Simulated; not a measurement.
# Si2C: a trial structure relaxed, part 2 of 2

Where does this trial cell of Si2C go when cell and atoms are let free?

DFT PBE, scalar-relativistic, plane waves, PAW.

### Step 5. Spin check on a coarse mesh

Contents of input.yaml:

```yaml
crystal:
  lattice:
    - [-1.5147474627, 1.5147474627, 4.4789084269]
    - [1.5147474627, -1.5147474627, 4.4789084269]
    - [1.5147474627, 1.5147474627, -4.4789084269]
  atoms:
    - { symbol: Si, position: [0.373023807, 0.373023807, 0.0] }
    - { symbol: Si, position: [0.626976193, 0.626976193, 0.0] }
    - { symbol: C, position: [0.75, 0.25, 0.5], spin: 1.0 }
basis:
  ecutwfc: 420
kpoints:
  mp_grid: { grid: [8, 8, 8] }
hamiltonian:
  xc: pbe
scf:
  occupations: { method: gaussian, width: 0.1 }
  lower_state_search: "off"
output:
  forces: true
  stress: true
  eigenvalues: true
  populations: true
magnetization:
  spin_polarized: true
```

Command:

```
> dft run input.yaml --threads 1 --pin off --max-ram 2560MiB --backend cpu --events-out ev --progress --plain --runs-dir out
```

Log, shortened:

```text
[...]
SCF converged after 15 iterations
Magnetization: 0.0000 μB (6.0000 up, 6.0000 down)
Absolute magnetization: 0.0000 μB (∫|ρ↑−ρ↓|, with the PAW one-centre terms)
Spin contamination: 0.0000 ħ² per cell (⟨S²⟩ above its minimum at these occupations)
Per-site moments (μB) at R_I (Å): [(2.6612108594772226e-7, 0.7726994201998931), (2.6612108598926865e-7, 0.7726994201998931), (-1.0682481699866177e-7, 0.7726994201998931)]
Free energy (F): -1521.542248 eV
[...]
E sigma→0 (E₀):  -1521.539469 eV
Entropy (-TS):   -0.005558 eV (-1.853 meV/atom)
Fermi energy:    8.566173 eV
[...]
--- Forces (eV/Å), atoms counted from 1 ---
  atom   1  Si     0.00000000     0.00000000    -0.00348567
  atom   2  Si    -0.00000000     0.00000000     0.00348567
  atom   3  C     -0.00000000     0.00000000     0.00000000
[...]
--- Stress (GPa, compression-positive) ---
        0.090803       0.000000      -0.000000
        0.000000       0.090803       0.000000
       -0.000000       0.000000       0.052209
  P = ⅓ Tr σ = 0.0779 GPa (0.779 kbar)
--- Band table (eV; the first three rows and the last of 118) ---
  k-point 0 ↑: bands = ["-7.0489", "0.5618", "0.9725", "5.3488", "5.3488", "10.2676", "11.4422", "12.2404", "12.2404", "13.4604", "16.2619"]
[...]
--- Löwdin populations: 3 sites ---
  site symbol       q [e]    m [muB]
     0     Si      3.4813     0.0000
     1     Si      3.4813     0.0000
     2      C      4.8960    -0.0000
  spilling = 0.011791 (of n_electrons = 12.000000)
```

Run time: 9.6 s. Hardware: 1 thread of Arm Neoverse V2, shared host; peak memory 0.34 GiB.

Site by site:

```
atom  Löwdin electrons
 Si1              3.48
 Si2              3.48
  C3              4.90
```

The same cell is solved with trial moments on C. The largest site moment that stays is 0.00 μB and the cell's total 0.00 μB. The workflow keeps spin only above 0.25 μB on a site, so the next run goes without spin.

### Step 6. Full relaxation

The end of the coarse run is made exact in the group found at a tolerance of 0.06 Å and reduced to its primitive cell.

Contents of input.yaml:

```yaml
crystal:
  lattice:
    - [-1.5147474627, 1.5147474627, 4.4789084269]
    - [1.5147474627, -1.5147474627, 4.4789084269]
    - [1.5147474627, 1.5147474627, -4.4789084269]
  atoms:
    - { symbol: Si, position: [0.373023807, 0.373023807, 0.0] }
    - { symbol: Si, position: [0.626976193, 0.626976193, 0.0] }
    - { symbol: C, position: [0.75, 0.25, 0.5] }
basis:
  ecutwfc: 420
kpoints:
  mp_grid: { grid: [22, 22, 22] }
hamiltonian:
  xc: pbe
scf:
  occupations: { method: gaussian, width: 0.1 }
output:
  forces: true
  stress: true
  eigenvalues: true
relax:
  adjacent_minimum: "off"
  f_tol: 0.01
  max_steps: 80
  cell: { stress_tol: 0.05 }
```

Command:

```
> dft run input.yaml --threads 1 --pin off --max-ram 2560MiB --backend cpu --events-out ev --progress --plain --runs-dir out
```

Log:

```text
Warning: RAYON_NUM_THREADS=1 ignored (pool sized by the plan → 1); use --threads N
basis.fft_grid_basis auto: the FFT boxes are laid along the combinations [[1, 0, 1], [0, 1, 1], [0, 0, 1]] of the cell's own vectors, 3.029, 3.029 and 4.965 Å long. The dense box has 24×24×36 points. Along the cell's own vectors, as sized, it would have 36×36×36, 2.25 times as many. Of the 8 symmetry operations that the crystal satisfies within crystal.symmetry.tolerance (time reversal apart; of a slab, those that keep its plane) the dense box along the cell's own vectors carries 8, and the one as laid loses 6 of those. basis.fft_grid_basis: typed keeps the cell's own vectors: state it where this run's energies or levels are differenced outside the engine with another run's, or held beside a run that keeps those vectors.
[... 9 set-up lines as earlier in the session ...]
Crystal: 3 atoms, lattice volume = 41.107 Å³
Basis set: ecut = 420 eV, 779 PW (Γ), FFT grids on a1+a3, a2+a3, a3, exchange–correlation on 48×48×72 points (8 copies of the dense FFT grid, shifted against one another)
Bands: 10, of which v1, the nominal top of the filled ones, is band 6 counted from 1 (5 counted from 0)
[... 1 set-up line as earlier in the session ...]
Space group: I-4m2 (ITA 119), of the structure as read, at distance tolerance 3.5e-5 Å
k-points: 834 of 10648 (time reversal used)
[... 8 set-up lines as earlier in the session ...]
SCF iter   1: F=—  HF=-1521.552843 eV  |F-HF|=—  |Δ(HF+E_count)|=         —  Δρ=5.41e-3  dr2=1.34e-2  ethr=1.77e-3  ⟨swp⟩=5.2  Hψ=61321  notcnv=0
preconditioner: auto → Kerker (q_TF=auto, 2.222 Å⁻¹)  [metal: Δε(μ)=0.021 eV  Ē_g=10.504 eV  σ=0.100 eV  W_gap=0.12  n_scr=10 (ndim 8)  ℏωp=20.1 eV  f_vac=0.000  D(μ)=0.60/eV (n_scr^D=2)]
SCF iter   2: F=—  HF=-1521.551415 eV  |F-HF|=—  |Δ(HF+E_count)|=   1.43e-3  Δρ=2.60e-3  dr2=3.17e-3  ethr=1.12e-4  ⟨swp⟩=1.0  Hψ=15012  notcnv=0
SCF iter   3: F=—  HF=-1521.551231 eV  |F-HF|=—  |Δ(HF+E_count)|=   1.85e-4  Δρ=8.70e-4  dr2=4.07e-4  ethr=2.64e-5  ⟨swp⟩=1.0  Hψ=8301  notcnv=0
SCF iter   4: F=—  HF=-1521.551222 eV  |F-HF|=—  |Δ(HF+E_count)|=   8.04e-6  Δρ=1.43e-4  dr2=9.50e-6  ethr=3.39e-6  ⟨swp⟩=2.5  Hψ=12176  notcnv=0
SCF iter   5: F=—  HF=-1521.551229 eV  |F-HF|=—  |Δ(HF+E_count)|=   6.33e-6  Δρ=2.61e-5  dr2=5.79e-7  ethr=7.91e-8  ⟨swp⟩=2.6  Hψ=12421  notcnv=0
SCF iter   6: F=-1521.551229 eV  HF=-1521.551229 eV  |F-HF|=1.24e-8  |Δ(HF+E_count)|=   5.29e-8  Δρ=9.34e-6  dr2=5.57e-8  ethr=8.33e-10  ⟨swp⟩=6.7  Hψ=45449  notcnv=0
SCF 1 converged in 6 iterations: F = -1521.551229 eV  dr2 = 5.57e-8
relax step   1: F+E_penalty+E_count = -1521.55122886 eV  Δ(F+E_penalty+E_count) = +0.000e0 eV  max|allowed force component| = 5.837e-2 eV/Å  Δτ_max = 0.0000 Å  P = -0.020 GPa  Ω = 41.107 Å³  (6 SCF iters, dr2 threshold 1.00e-7 eV, accepted)
Crystal: 3 atoms, lattice volume = 40.940 Å³
[... 2 set-up lines as earlier in the session ...]
iter 1 solved again at ethr=2.17e-6 eV; its pass at ethr=3.10e-3 eV (dr2=2.61e-4 eV) is discarded
SCF iter   1: F=—  HF=-1521.552286 eV  |F-HF|=—  |Δ(HF+E_count)|=         —  Δρ=7.02e-4  dr2=3.27e-4  ethr=2.17e-6  ⟨swp⟩=2.3  Hψ=64301  notcnv=0
preconditioner: auto → Kerker (q_TF=auto, 2.224 Å⁻¹)  [metal: Δε(μ)=0.007 eV  Ē_g=10.523 eV  σ=0.100 eV  W_gap=0.04  n_scr=10 (ndim 8)  ℏωp=20.1 eV  f_vac=0.000  D(μ)=0.54/eV (n_scr^D=2)]
SCF iter   2: F=—  HF=-1521.552236 eV  |F-HF|=—  |Δ(HF+E_count)|=   4.98e-5  Δρ=3.88e-4  dr2=9.49e-5  ethr=2.17e-6  ⟨swp⟩=1.7  Hψ=10380  notcnv=0
SCF iter   3: F=—  HF=-1521.552222 eV  |F-HF|=—  |Δ(HF+E_count)|=   1.35e-5  Δρ=7.93e-5  dr2=5.38e-6  ethr=7.91e-7  ⟨swp⟩=2.2  Hψ=12110  notcnv=0
SCF iter   4: F=-1521.552221 eV  HF=-1521.552221 eV  |F-HF|=1.18e-8  |Δ(HF+E_count)|=   9.38e-7  Δρ=2.12e-5  dr2=1.75e-7  ethr=2.50e-9  ⟨swp⟩=4.3  Hψ=47942  notcnv=0
SCF 2 converged in 4 iterations: F = -1521.552221 eV  dr2 = 1.75e-7
relax step   2: F+E_penalty+E_count = -1521.55222146 eV  Δ(F+E_penalty+E_count) = -9.926e-4 eV  max|allowed force component| = 2.384e-2 eV/Å  Δτ_max = 0.0040 Å  P = +0.088 GPa  Ω = 40.940 Å³  energy of the carried Pulay correction = +1.531e-4 eV  (4 SCF iters, dr2 threshold 3.00e-7 eV, accepted)
Crystal: 3 atoms, lattice volume = 40.998 Å³
iter 1 solved again at ethr=2.49e-7 eV; its pass at ethr=3.10e-3 eV (dr2=2.99e-5 eV) is discarded
SCF iter   1: F=—  HF=-1521.552373 eV  |F-HF|=—  |Δ(HF+E_count)|=         —  Δρ=2.37e-4  dr2=3.60e-5  ethr=2.49e-7  ⟨swp⟩=2.3  Hψ=62275  notcnv=0
preconditioner: auto → Kerker (q_TF=auto, 2.223 Å⁻¹)  [metal: Δε(μ)=0.005 eV  Ē_g=10.516 eV  σ=0.100 eV  W_gap=0.03  n_scr=10 (ndim 8)  ℏωp=20.1 eV  f_vac=0.000  D(μ)=0.56/eV (n_scr^D=2)]
SCF iter   2: F=—  HF=-1521.552371 eV  |F-HF|=—  |Δ(HF+E_count)|=   1.18e-6  Δρ=1.24e-4  dr2=9.26e-6  ethr=2.49e-7  ⟨swp⟩=2.0  Hψ=11042  notcnv=0
SCF iter   3: F=—  HF=-1521.552370 eV  |F-HF|=—  |Δ(HF+E_count)|=   1.72e-6  Δρ=2.70e-5  dr2=5.33e-7  ethr=7.72e-8  ⟨swp⟩=2.1  Hψ=11584  notcnv=0
SCF iter   4: F=-1521.552370 eV  HF=-1521.552370 eV  |F-HF|=8.52e-10  |Δ(HF+E_count)|=   9.22e-8  Δρ=5.95e-6  dr2=1.32e-8  ethr=2.50e-9  ⟨swp⟩=5.1  Hψ=41389  notcnv=0
SCF 3 converged in 4 iterations: F = -1521.552370 eV  dr2 = 1.32e-8
relax step   3: F+E_penalty+E_count = -1521.55236965 eV  Δ(F+E_penalty+E_count) = -1.482e-4 eV  max|allowed force component| = 1.598e-3 eV/Å  Δτ_max = 0.0012 Å  P = +0.029 GPa  Ω = 40.998 Å³  energy of the carried Pulay correction = +9.947e-5 eV  (4 SCF iters, dr2 threshold 3.00e-7 eV, accepted)
Initial wavefunctions: pseudopotential atomic-orbital guess (no wavefunctions were taken with the density)
iter 1 solved again at ethr=1.43e-7 eV; its pass at ethr=3.10e-3 eV (dr2=1.72e-5 eV) is discarded
SCF iter   1: F=—  HF=-1521.552261 eV  |F-HF|=—  |Δ(HF+E_count)|=         —  Δρ=1.58e-5  dr2=2.38e-8  ethr=1.43e-7  ⟨swp⟩=3.0  Hψ=84915  notcnv=0
preconditioner: auto → Kerker (q_TF=auto, 2.223 Å⁻¹)  [metal: Δε(μ)=0.005 eV  Ē_g=10.517 eV  σ=0.100 eV  W_gap=0.03  n_scr=10 (ndim 8)  ℏωp=20.1 eV  f_vac=0.000  D(μ)=0.56/eV (n_scr^D=2)]
SCF iter   2: F=—  HF=-1521.552265 eV  |F-HF|=—  |Δ(HF+E_count)|=   4.31e-6  Δρ=8.66e-6  dr2=9.05e-9  ethr=1.98e-10  ⟨swp⟩=2.2  Hψ=13889  notcnv=0
SCF iter   3: F=—  HF=-1521.552265 eV  |F-HF|=—  |Δ(HF+E_count)|=   1.64e-8  Δρ=9.68e-7  dr2=7.92e-10  ethr=7.54e-11  ⟨swp⟩=2.1  Hψ=13400  notcnv=0
SCF iter   4: F=—  HF=-1521.552265 eV  |F-HF|=—  |Δ(HF+E_count)|=  1.05e-11  Δρ=5.69e-7  dr2=1.44e-10  ethr=6.60e-12  ⟨swp⟩=2.0  Hψ=11555  notcnv=0
SCF iter   5: F=-1521.552265 eV  HF=-1521.552265 eV  |F-HF|=1.59e-12  |Δ(HF+E_count)|=  6.30e-11  Δρ=9.77e-8  dr2=2.44e-12  ethr=1.00e-12  ⟨swp⟩=6.0  Hψ=35568  notcnv=0
SCF 4 converged in 5 iterations: F = -1521.552265 eV  dr2 = 2.44e-12
relax step   4: F+E_penalty+E_count = -1521.55226514 eV  Δ(F+E_penalty+E_count) = +1.045e-4 eV  max|allowed force component| = 1.608e-3 eV/Å  Δτ_max = 0.0000 Å  P = +0.025 GPa  Ω = 40.998 Å³  stress off target by 4.43e-2 GPa  SCF on the basis re-selected at this cell (its energy is not comparable with the rows above)  (5 SCF iters)
basis re-selected at this cell: Δ(F+E_penalty+E_count) = +1.045e-4 eV, ΔP = -0.004 GPa vs the last step (what re-selecting the basis moved, of the pressure what is left beyond the Pulay correction that the steps carried, after the strain that the cell walked since its last selection, with what the two solves' SCF thresholds leave and, on support functions, any second-order correction that the steps lacked; it is no measure of the basis error at this ecutwfc). This SCF's stress stands 4.43e-2 GPa from its target on what of the cell is left free (relax.cell.stress_tol is 5.00e-2 GPa) and its largest allowed force component is 1.61e-3 eV/Å (relax.f_tol is 1.00e-2 eV/Å): within both
SCF converged after 5 iterations
Free energy (F): -1521.552265 eV
Harris-Foulkes:  -1521.552265 eV  (|F-HF|=1.59e-12)
Internal energy: -1521.549461 eV  (E = F + TS)
E sigma→0 (E₀):  -1521.550863 eV
Entropy (-TS):   -0.002804 eV (-0.935 meV/atom)
Fermi energy:    8.662865 eV
--- Per-component energies (eV) ---
  E_band       = 24.340754
  E_kinetic    = 173.585208
  E_local      = -180.362336  (includes V_loc(G=0)·N_el)
  E_nonlocal   = 77.500784
  E_hartree    = 59.813387
  E_xc         = -159.577725
  E_vxc        = -154.678624  (∫ρ·V_xc dr)
  E_paw        = -1124.512961  (= ΣΔE_a)
  E_vpaw       = -11.331079  (= ΣTr[D̂ρ^β])
  E_aug_tail   = 0.000019  (compensation charges beyond the density's cutoff)
  E_ewald      = -367.995839
  E_smearing   = -0.002804  (= −TS)
  E_closure    = 0.000000  (closes the sum)
  Σ components = -1521.552265   (vs F -1521.552265, Δ=0.00e0)
--- Forces (eV/Å), atoms counted from 1 ---
  atom   1  Si     0.00000000     0.00000000     0.00160776
  atom   2  Si    -0.00000000    -0.00000000    -0.00160776
  atom   3  C     -0.00000000     0.00000000     0.00000000
  max |Σ_I F_I| component: 6.94e-17 eV/Å
--- Stress (GPa, compression-positive) ---
        0.015164       0.000000      -0.000000
        0.000000       0.015164      -0.000000
       -0.000000      -0.000000       0.044332
  P = ⅓ Tr σ = 0.0249 GPa (0.249 kbar)
--- Band table (eV; the first three rows and the last of 834) ---
  k-point 0: bands = ["-7.0225", "0.5395", "0.9637", "5.4386", "5.4386", "10.3554", "11.4688", "12.3118", "12.3118", "13.5533"]
  k-point 1: bands = ["-6.9707", "0.5828", "0.9962", "5.2567", "5.3025", "10.5702", "10.8295", "12.0580", "12.9341", "13.7841"]
  k-point 2: bands = ["-6.8164", "0.7092", "1.0875", "4.8158", "4.9409", "9.9426", "10.8347", "11.7595", "13.7681", "14.3903"]
  k-point 833: bands = ["-6.5760", "-2.5971", "5.2994", "5.2994", "6.1033", "8.2900", "11.9899", "12.9805", "14.3335", "14.3335"]
--- Relaxed structure (3 steps of the walk, 3 accepted, 1 SCFs on fresh bases) ---
  F+E_penalty+E_count = -1521.55226514 eV   max|allowed force component| = 1.608e-3 eV/Å   (the final SCF, on the basis selected at the relaxed cell)
  cell:  # Å, volume = 40.9983 Å³
    - [-1.5104700476371105, 1.5104700476371105, 4.492431915442772]
    - [1.5104700476371105, -1.5104700476371105, 4.492431915442772]
    - [1.5104700476371105, 1.5104700476371105, -4.492431915442772]
  atoms:
    - { symbol: Si, position: [0.3733332547753758, 0.3733332547753758, -1.0043601597325682e-34] }
    - { symbol: Si, position: [0.6266667452246242, 0.6266667452246242, 2.6751164568246215e-33] }
    - { symbol: C, position: [0.75, 0.25000000000000006, 0.5] }
```

Run time: 2.1 min. Hardware: 1 thread of Arm Neoverse V2, shared host; peak memory 0.77 GiB.

Relaxation path:

| step | energy from step 1 (eV/cell) | largest force component (eV/Å) | pressure (GPa) | volume (Å³) |
| --- | --- | --- | --- | --- |
| 1 | 0.0000 | 0.0584 | -0.02 | 41.11 |
| 2 | -0.0010 | 0.0238 | 0.09 | 40.94 |
| 3 | -0.0011 | 0.0016 | 0.03 | 41.00 |
| 4 | -0.0010 | 0.0016 | 0.02 | 41.00 |

Step 1 is the start. Step 4 repeats the geometry before it on a plane-wave basis chosen anew for that cell, so its energy need not be comparable with the rows above.

Lengths and angles in the start's conventional setting:

|  | before | after | change |
| --- | --- | --- | --- |
| a (Å) | 3.029 | 3.021 | -0.3 % |
| b (Å) | 3.029 | 3.021 | -0.3 % |
| c (Å) | 8.958 | 8.985 | +0.3 % |
| volume (Å³/atom) | 13.70 | 13.67 | -0.3 % |
| shortest distance (Å) | 1.873 | 1.873 | 0.0 % |
| space group (0.01 Å) | I-4m2 | I-4m2 | same |

The run keeps the 8 symmetry operations of the start, so it could not have lowered the symmetry.

### Step 7. A run with other settings

Contents of input.yaml:

```yaml
crystal:
  lattice:
    - [-1.5104700476, 1.5104700476, 4.4924319154]
    - [1.5104700476, -1.5104700476, 4.4924319154]
    - [1.5104700476, 1.5104700476, -4.4924319154]
  atoms:
    - { symbol: Si, position: [0.3733332548, 0.3733332548, 0.0] }
    - { symbol: Si, position: [0.6266667452, 0.6266667452, 0.0] }
    - { symbol: C, position: [0.75, 0.25, 0.5] }
basis:
  ecutwfc: 420
kpoints:
  mp_grid: { grid: [22, 22, 22] }
hamiltonian:
  xc: pbe
scf:
  occupations: { method: gaussian, width: 1.0 }
  max_iter: 75
output:
  forces: true
  eigenvalues: true
  stress: true
```

Command:

```
> dft run input.yaml --threads 1 --pin off --max-ram 2560MiB --backend cpu --events-out ev --progress --plain --runs-dir out
```

Log, shortened:

```text
Warning: RAYON_NUM_THREADS=1 ignored (pool sized by the plan → 1); use --threads N
[...]
band count auto-derived: 11 (N_el = 12.0; filled up to band 6; 10 by the electrons, moments and atoms)
[...]
[... 4 set-up lines as earlier in the session ...]
[...]
Crystal: 3 atoms, lattice volume = 40.998 Å³
Basis set: ecut = 420 eV, 779 PW (Γ), FFT grids on a1+a3, a2+a3, a3, exchange–correlation on 48×48×72 points (8 copies of the dense FFT grid, shifted against one another)
Bands: 11, of which v1, the nominal top of the filled ones, is band 6 counted from 1 (5 counted from 0)
[... 1 set-up line as earlier in the session ...]
Space group: I-4m2 (ITA 119), of the structure as read, at distance tolerance 3.4e-5 Å
k-points: 834 of 10648 (time reversal used)
[...]
SCF iter   6: F=-1521.711678 eV  HF=-1521.711678 eV  |F-HF|=2.62e-9  |Δ(HF+E_count)|=   1.38e-8  Δρ=4.06e-6  dr2=1.43e-8  ethr=8.33e-10  ⟨swp⟩=5.0  Hψ=45725  notcnv=0
[...]
SCF converged after 6 iterations
Free energy (F): -1521.711678 eV
[...]
E sigma→0 (E₀):  -1521.544238 eV
Entropy (-TS):   -0.334881 eV (-111.627 meV/atom)
Fermi energy:    8.686717 eV
[...]
--- Forces (eV/Å), atoms counted from 1 ---
  atom   1  Si     0.00000000     0.00000000    -0.17785102
  atom   2  Si    -0.00000000    -0.00000000     0.17785102
  atom   3  C     -0.00000000     0.00000000     0.00000000
[...]
--- Stress (GPa, compression-positive) ---
        1.180742      -0.000000      -0.000000
       -0.000000       1.180742      -0.000000
       -0.000000      -0.000000       0.100454
  P = ⅓ Tr σ = 0.8206 GPa (8.206 kbar)
--- Band table (eV; the first three rows and the last of 834) ---
  k-point 0: bands = ["-7.0029", "0.5509", "0.9556", "5.4670", "5.4670", "10.3721", "11.4760", "12.3052", "12.3052", "13.5733", "16.2903"]
[...]
```

Run time: 26 s. Hardware: 1 thread of Arm Neoverse V2, shared host; peak memory 0.72 GiB.

### Step 8. Can this result be trusted?

The run converged and reported no error. That alone doesn't make the input a sound one.

The suspect setting: scf.occupations.width is 1.0. A smearing of this width stands for electrons at many thousands of kelvin; it empties bonding states and fills antibonding ones.

The way back: set scf.occupations.width to 0.1.

```
    run     ending        energy change  pressure (GPa)  gap (eV)  force (eV/Å)  cycles     time
 step 6  converged                    0             0.0      0.00          0.00       -  2.1 min
altered  converged  +2.2 meV/atom (σ→0)             0.8      0.00          0.18       6     26 s
```

Changing the smearing moves the energy by +2.2 meV/atom (σ→0 values), and the pressure goes from 0.0 to 0.8 GPa and the largest force goes from 0.00 to 0.18 eV/Å.

### Step 9. What came out

What follows sums up all 2 parts. Changes of volume or cell count from the first structure of part 1.

| quantity | value |
| --- | --- |
| symmetry at the end (tolerance 0.05 Å) | space group I-4m2 (No. 119) |
| conventional cell | a = 3.021 Å, b = 3.021 Å, c = 8.985 Å, α = 90.00°, β = 90.00°, γ = 90.00° |
| volume | 13.67 Å³/atom |
| energy over the elements | +0.34 eV/atom |
| gap on the mesh | none (metal) |

In words: The space group I-4m2 (No. 119) is kept, and the volume per atom grows by 29.5 % from the first guess. The formation energy is positive, so the separate elements lie lower. No finished test with a distortion of lower symmetry is shown, so the end may be a saddle point. Other magnetic orders were not searched.
